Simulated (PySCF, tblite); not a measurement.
# C3H4B2F4: geometry, infrared bands and NMR shifts

Aim: predict the infrared bands and NMR shifts of C3H4B2F4 (`CC=C(B(F)F)B(F)F`).

Programs: tblite 0.8.0 and PySCF 2.14.0, with density-fitted response routines of our own. Each step states its level of theory. These are calculated values for one molecule in the gas phase, unless marked as measured. Atoms are numbered from 0 throughout.

## Step 1: The molecule as given

13 atoms, charge 0, multiplicity 1; geometry from: force field or distance geometry start.

Bonds of the start (Å): C0–C1 1.49, C1–C2 1.32, C2–B3 1.57, B3–F4 1.45, B3–F5 1.44, C2–B6 1.57, B6–F7 1.45, B6–F8 1.45, C0–H9 1.12, C0–H10 1.12, C0–H11 1.11, C1–H12 1.10.

## Step 2: Optimising the geometry with GFN2-xTB

What the job is given:

```
{"job": {"kind": "relax", "xc": "GFN2-xTB", "basis": "xTB"}, "charge": 0, "multiplicity": 1}
C      1.899600    -0.329800    -0.236800
C      0.732300     0.462900     0.253900
C     -0.524200     0.108000     0.076900
B     -1.637000     1.058600     0.658100
F     -1.557300     2.425500     0.181200
F     -2.378500     0.764000     1.861500
B     -0.955600    -1.174200    -0.710400
F     -1.397300    -2.291900     0.097800
F     -1.783100    -0.890900    -1.868800
H      2.749400    -0.332400     0.495800
H      2.292400     0.191200    -1.144100
H      1.632600    -1.369200    -0.514900
H      0.922200     1.378700     0.832000
```

The run is started by

```
$ OMP_NUM_THREADS=1 python probes_run.py task.json out
```

This one command runs all jobs of the session in turn.

What it wrote:

```text
step      E/eV     max force
  0    -815.33592    4.347
  1    -816.26610    2.619
  2    -816.52698    3.705
  3    -816.80363    1.193
  4    -816.88291    0.659
  5    -816.93600    0.596
  6    -816.94708    0.456
  7    -816.96888    0.273
  8    -816.97591    0.311
  9    -816.98194    0.204
 10    -816.98647    0.170
 11    -816.99161    0.193
 12    -816.99601    0.198
 13    -816.99995    0.186
 14    -817.00383    0.182
 15    -817.00836    0.165
 16    -817.01295    0.182
 17    -817.01712    0.188
 18    -817.02137    0.181
 19    -817.02634    0.204
 20    -817.03201    0.213
 21    -817.03807    0.238
 22    -817.04416    0.204
 23    -817.05079    0.233
 24    -817.05975    0.238
 25    -817.07137    0.250
 26    -817.08088    0.264
 27    -817.08609    0.177
 28    -817.08362    0.519
 29    -817.09044    0.133
 30    -817.09181    0.114
 31    -817.09534    0.200
 32    -817.09764    0.199
 33    -817.10119    0.187
 34    -817.10638    0.217
 35    -817.11606    0.270
 36    -817.12935    0.304
 37    -817.13543    0.511
 38    -817.13779    0.582
 39    -817.14962    0.198
 40    -817.15378    0.170
 41    -817.16264    0.292
 42    -817.16643    0.288
 43    -817.16955    0.172
 44    -817.17177    0.101
 45    -817.17400    0.103
 46    -817.17619    0.135
 47    -817.17657    0.232
 48    -817.17888    0.155
 49    -817.17990    0.126
 50    -817.18265    0.118
 51    -817.18421    0.134
 52    -817.18656    0.150
 53    -817.18827    0.104
 54    -817.18963    0.065
 55    -817.19014    0.064
 56    -817.19047    0.048
 57    -817.19075    0.040
 58    -817.19097    0.038
 59    -817.19115    0.041
 60    -817.19146    0.044
 61    -817.19180    0.048
 62    -817.19219    0.050
 63    -817.19268    0.058
 64    -817.19337    0.061
 65    -817.19427    0.066
 66    -817.19520    0.084
 67    -817.19613    0.091
 68    -817.19696    0.092
 69    -817.19783    0.079
 70    -817.19906    0.078
 71    -817.20136    0.164
 72    -817.20204    0.115
 73    -817.20292    0.112
 74    -817.20360    0.057
 75    -817.20429    0.083
 76    -817.20508    0.068
 77    -817.20576    0.064
 78    -817.20645    0.079
 79    -817.20699    0.061
 80    -817.20791    0.086
 81    -817.20761    0.271
 82    -817.21000    0.182
 83    -817.21155    0.124
 84    -817.21359    0.212
 85    -817.21487    0.084
 86    -817.21581    0.073
 87    -817.21700    0.121
 88    -817.21757    0.070
 89    -817.21794    0.054
 90    -817.21821    0.026
 91    -817.21829    0.026
 92    -817.21840    0.021
 93    -817.21849    0.029
 94    -817.21861    0.038
 95    -817.21873    0.030
 96    -817.21887    0.043
 97    -817.21904    0.050
 98    -817.21926    0.041
 99    -817.21948    0.040
100    -817.21968    0.039
101    -817.21987    0.049
102    -817.22006    0.045
103    -817.22023    0.034
104    -817.22034    0.017
105    -817.22038    0.010
106    -817.22040    0.013
107    -817.22042    0.011
108    -817.22044    0.012
109    -817.22046    0.017
110    -817.22047    0.017
111    -817.22049    0.019
112    -817.22054    0.024
113    -817.22059    0.025
114    -817.22064    0.016
115    -817.22066    0.010
```

The steps of the relaxation: (not every step is listed)

| step | energy from step 0 (eV) | largest force (eV/Å) |
| --- | --- | --- |
| 0 | 0.0000 | 4.3467 |
| 1 | -0.9302 | 2.6187 |
| 2 | -1.1911 | 3.7046 |
| 3 | -1.4677 | 1.1930 |
| 4 | -1.5470 | 0.6586 |
| 5 | -1.6001 | 0.5957 |
| 6 | -1.6112 | 0.4562 |
| 7 | -1.6330 | 0.2734 |
| 8 | -1.6400 | 0.3111 |
| 18 | -1.6855 | 0.1808 |
| 28 | -1.7477 | 0.5194 |
| 38 | -1.8019 | 0.5816 |
| 48 | -1.8430 | 0.1549 |
| 58 | -1.8551 | 0.0383 |
| 68 | -1.8610 | 0.0924 |
| 78 | -1.8705 | 0.0795 |
| 88 | -1.8817 | 0.0700 |
| 98 | -1.8833 | 0.0413 |
| 108 | -1.8845 | 0.0118 |
| 110 | -1.8845 | 0.0169 |
| 111 | -1.8846 | 0.0189 |
| 112 | -1.8846 | 0.0245 |
| 113 | -1.8847 | 0.0252 |
| 114 | -1.8847 | 0.0163 |
| 115 | -1.8847 | 0.0102 |

Close pairs (by a distance rule), those that changed most:

| bond | before (Å) | after (Å) | change (Å) |
| --- | --- | --- | --- |
| B6–F8 | 1.452 | 1.317 | -0.135 |
| B3–F5 | 1.444 | 1.315 | -0.129 |
| B3–F4 | 1.450 | 1.323 | -0.127 |
| B6–F7 | 1.448 | 1.322 | -0.126 |
| C1–C2 | 1.318 | 1.353 | +0.035 |
| C0–H9 | 1.122 | 1.090 | -0.032 |
| C0–H10 | 1.118 | 1.091 | -0.027 |
| C0–H11 | 1.109 | 1.084 | -0.025 |

The final coordinates are the input of the step that follows.

## Step 3: Harmonic vibrations with GFN2-xTB

What the job is given:

```
{"job": {"kind": "ir", "xc": "GFN2-xTB", "basis": "xTB"}, "charge": 0, "multiplicity": 1}
C      1.886321    -0.342510    -0.251526
C      0.732629     0.472837     0.186954
C     -0.581286     0.161571     0.100416
B     -1.602497     1.221810     0.614892
F     -1.212539     2.395132     1.084321
F     -2.904857     1.043295     0.654658
B     -1.125702    -1.185371    -0.472575
F     -0.453231    -2.323517    -0.495886
F     -2.339644    -1.294855    -0.970869
H      2.580212    -0.458448     0.580805
H      2.422756     0.192051    -1.036202
H      1.594036    -1.319496    -0.617904
H      0.999414     1.437986     0.605190
```

What it wrote:

```text
mode    cm-1     km/mol
  1      26.4      0.48
  2      38.8      0.65
  3     110.4      0.81
  4     119.4      1.37
  5     150.4      2.93
  6     180.6      0.69
  7     235.4      6.00
  8     305.7      6.05
  9     329.7     12.07
 10     370.3      7.97
 11     457.8      9.80
 12     500.6     17.18
 13     541.8     12.41
 14     628.0    195.55
 15     644.8     17.99
 16     842.8     10.79
 17     914.2     20.57
 18    1001.7     52.51
 19    1010.8      6.42
 20    1138.1     36.22
 21    1241.5     34.93
 22    1255.2    127.56
 23    1268.5    579.34
 24    1301.2    730.13
 25    1343.1    159.31
 26    1386.3     25.60
 27    1445.5     12.83
 28    1454.7     66.92
 29    1612.0    299.86
 30    2995.2      5.49
 31    3014.8      4.21
 32    3028.6     16.48
 33    3100.5      6.66
```

Which atoms move in the most intense modes:

| cm⁻¹ | km/mol | atoms |
| --- | --- | --- |
| 628 | 195.6 | C2 37 %, B6 31 %, B3 24 % |
| 1002 | 52.5 | C0 24 %, H9 16 %, C2 16 %, H10 14 % |
| 1255 | 127.6 | B6 57 %, B3 14 %, F8 12 % |
| 1268 | 579.3 | B3 46 %, C2 13 %, H12 12 %, F4 12 % |
| 1301 | 730.1 | B3 57 %, F5 17 %, B6 14 % |
| 1343 | 159.3 | H12 52 %, C2 18 %, B6 14 % |
| 1455 | 66.9 | H9 36 %, H10 28 %, H11 24 % |
| 1612 | 299.9 | C1 51 %, C2 40 % |

## Step 4: Nuclear shieldings: PBE0/pcSseg-1

Settings changed since step 3:

```diff
@@ -1,2 +1,2 @@
-{"job": {"kind": "ir", "xc": "GFN2-xTB", "basis": "xTB"}, "charge": 0, "multiplicity": 1}
+{"job": {"kind": "nmr", "xc": "PBE0", "basis": "pcSseg-1"}, "charge": 0, "multiplicity": 1}
 C      1.886321    -0.342510    -0.251526
```

Method: GIAO PBE0/pcSseg-1 NMR shielding, non-relativistic, gas phase.

What it wrote:

```text
coarse grid: 12256 points
cycle   1  E = -565.2251695726  dE =  1.112e+00  |g| = 8.606e-01  |ddm| = 3.229e+00
cycle   2  E = -565.1401442203  dE =  8.503e-02  |g| = 1.191e+00  |ddm| = 1.092e+00
cycle   3  E = -565.3453652875  dE = -2.052e-01  |g| = 7.749e-02  |ddm| = 6.301e-01
cycle   4  E = -565.3466272385  dE = -1.262e-03  |g| = 2.883e-02  |ddm| = 8.010e-02
cycle   5  E = -565.3468189447  dE = -1.917e-04  |g| = 5.644e-03  |ddm| = 2.406e-02
cycle   6  E = -565.3468239431  dE = -4.998e-06  |g| = 2.866e-03  |ddm| = 5.848e-03
final grid: 123944 points
cycle   7  E = -565.4166044197  dE = -8.781e-05  |g| = 6.954e-03  |ddm| = 2.677e-02
cycle   8  E = -565.4165972610  dE =  7.159e-06  |g| = 8.780e-03  |ddm| = 1.162e-02
cycle   9  E = -565.4166144209  dE = -1.716e-05  |g| = 1.551e-03  |ddm| = 7.132e-03
cycle  10  E = -565.4166149893  dE = -5.684e-07  |g| = 3.194e-04  |ddm| = 1.259e-03
cycle  11  E = -565.4166150117  dE = -2.232e-08  |g| = 1.121e-04  |ddm| = 3.224e-04
cycle  12  E = -565.4166150137  dE = -2.040e-09  |g| = 3.434e-05  |ddm| = 8.300e-05
cycle  13  E = -565.4166150139  dE = -1.910e-10  |g| = 4.475e-06  |ddm| = 2.189e-05
converged SCF energy = -565.4166150139

GIAO shielding tensors (ppm)
atom      isotropic    diamagn.    paramagn.     s11        s22        s33       span
  0 C      161.311     249.986     -88.674    139.066    164.478    180.390     41.324
  1 C       -6.942     257.904    -264.846   -151.062    -30.246    160.483    311.545
  2 C       65.046     263.240    -198.194    -27.766     50.603    172.300    200.066
  3 B       76.844     193.622    -116.778     64.107     79.975     86.450     22.343
  4 F      265.602     469.651    -204.049    103.209    310.365    383.231    280.022
  5 F      255.003     466.143    -211.140     98.480    295.233    371.296    272.816
  6 B       76.107     193.324    -117.217     61.505     81.305     85.511     24.005
  7 F      249.978     470.047    -220.068     98.835    288.917    362.183    263.348
  8 F      239.788     466.770    -226.981     79.203    281.496    358.666    279.463
  9 H       29.493      28.605       0.888     26.125     27.207     35.147      9.023
 10 H       29.590      28.657       0.932     26.330     27.120     35.319      8.988
 11 H       28.641      30.890      -2.249     23.311     29.506     33.105      9.793
 12 H       23.370      32.894      -9.524     19.264     21.733     29.112      9.847
```

Wall time 61 s (1 thread of Intel Xeon at 2.50GHz, shared host); peak memory 0.77 GiB.

Shifts follow as δ = σ(reference) − σ, with reference shieldings (ppm) from runs at the same level and on the same kind of geometry: ¹H TMS 31.72, ¹³C TMS 186.9, ¹⁹F CFCl3 170.9, ¹¹B BF3·OEt2 100.1. The references are single molecules in the gas phase, so shifts against H2O, NH3, PH3, H3PO4 or CFCl3 are not on the usual liquid scales and can be off by tens of ppm. Atoms listed in one row are averaged.

| atoms | environment | σ (ppm) | δ (ppm) | δ scaled to CDCl3 |
| --- | --- | --- | --- | --- |
| C1 | alkene CH | -6.9 | 193.9 | 187.3 |
| C2 | fully substituted alkene carbon | 65.0 | 121.9 | 117.0 |
| C0 | allylic methyl carbon | 161.3 | 25.6 | 23.1 |
| H12 | hydrogen on an alkene CH | 23.37 | 8.35 | 7.97 |
| H9, H10, H11 | hydrogen on an allylic methyl carbon | 29.24 | 2.48 | 2.44 |
| B6 | boron bonded to C, 2 F | 76.1 | 24.0 | – |
| B3 | boron bonded to C, 2 F | 76.8 | 23.2 | – |
| F7, F8 | fluorine bonded to B | 244.9 | -73.9 | – |
| F4, F5 | fluorine bonded to B | 260.3 | -89.4 | – |

The scaled column applies a straight-line fit of computed shieldings to shifts measured in CDCl3, and one for carbons that bear F (root-mean-square error 0.16 ppm for H, 1.9 ppm for C).

Charges from the same density, by scheme (e):

| atoms | Mulliken | IAO | Hirshfeld | ESP fit |
| --- | --- | --- | --- | --- |
| C0 | -0.22 | -0.44 | -0.11 | -0.50 |
| C1 | -0.13 | 0.00 | 0.03 | 0.26 |
| C2 | -0.61 | -0.40 | -0.18 | -0.73 |
| B3 | 0.78 | 0.71 | 0.29 | 0.78 |
| F4, F5 | -0.29 | -0.31 | -0.14 | -0.30 |
| B6 | 0.78 | 0.71 | 0.30 | 0.90 |
| F7, F8 | -0.28 | -0.31 | -0.13 | -0.33 |

Mayer bond orders: C0–C1 1.09, C1–C2 1.76, C2–B3 0.97, B3–F4 1.11, B3–F5 1.12, C2–B6 0.97, B6–F7 1.10, B6–F8 1.13.

## Step 5: Summary of results

```
                                                                 quantity                   value
                                strongest single infrared mode (GFN2-xTB)   1301 cm⁻¹, 730 km/mol
                                             zero-point energy (GFN2-xTB)           48.6 kcal/mol
                                   ¹³C shifts against TMS (PBE0/pcSseg-1)  193.9, 121.9, 25.6 ppm
   ¹H shifts against TMS (PBE0/pcSseg-1, means over atoms taken as alike)          8.35, 2.48 ppm
                              ¹¹B shifts against BF3·OEt2 (PBE0/pcSseg-1)          24.0, 23.2 ppm
¹⁹F shifts against CFCl3 (PBE0/pcSseg-1, means over atoms taken as alike)        -73.9, -89.4 ppm
```

In words: The optimisation took 115 steps and gained 1.885 eV; among the close pairs (by a distance rule), B6–F8 changed most, from 1.452 to 1.317 Å. No mode is imaginary among the 33: a minimum at this level. The strongest single mode, at 1301 cm⁻¹, moves mainly B3. GFN2-xTB is a fitted tight-binding method: band positions and strengths are rough. Its intensities can rank the bands wrongly. At PBE0/pcSseg-1: Shielding is most anisotropic at C1 (span 312 ppm, paramagnetic term -265 ppm).
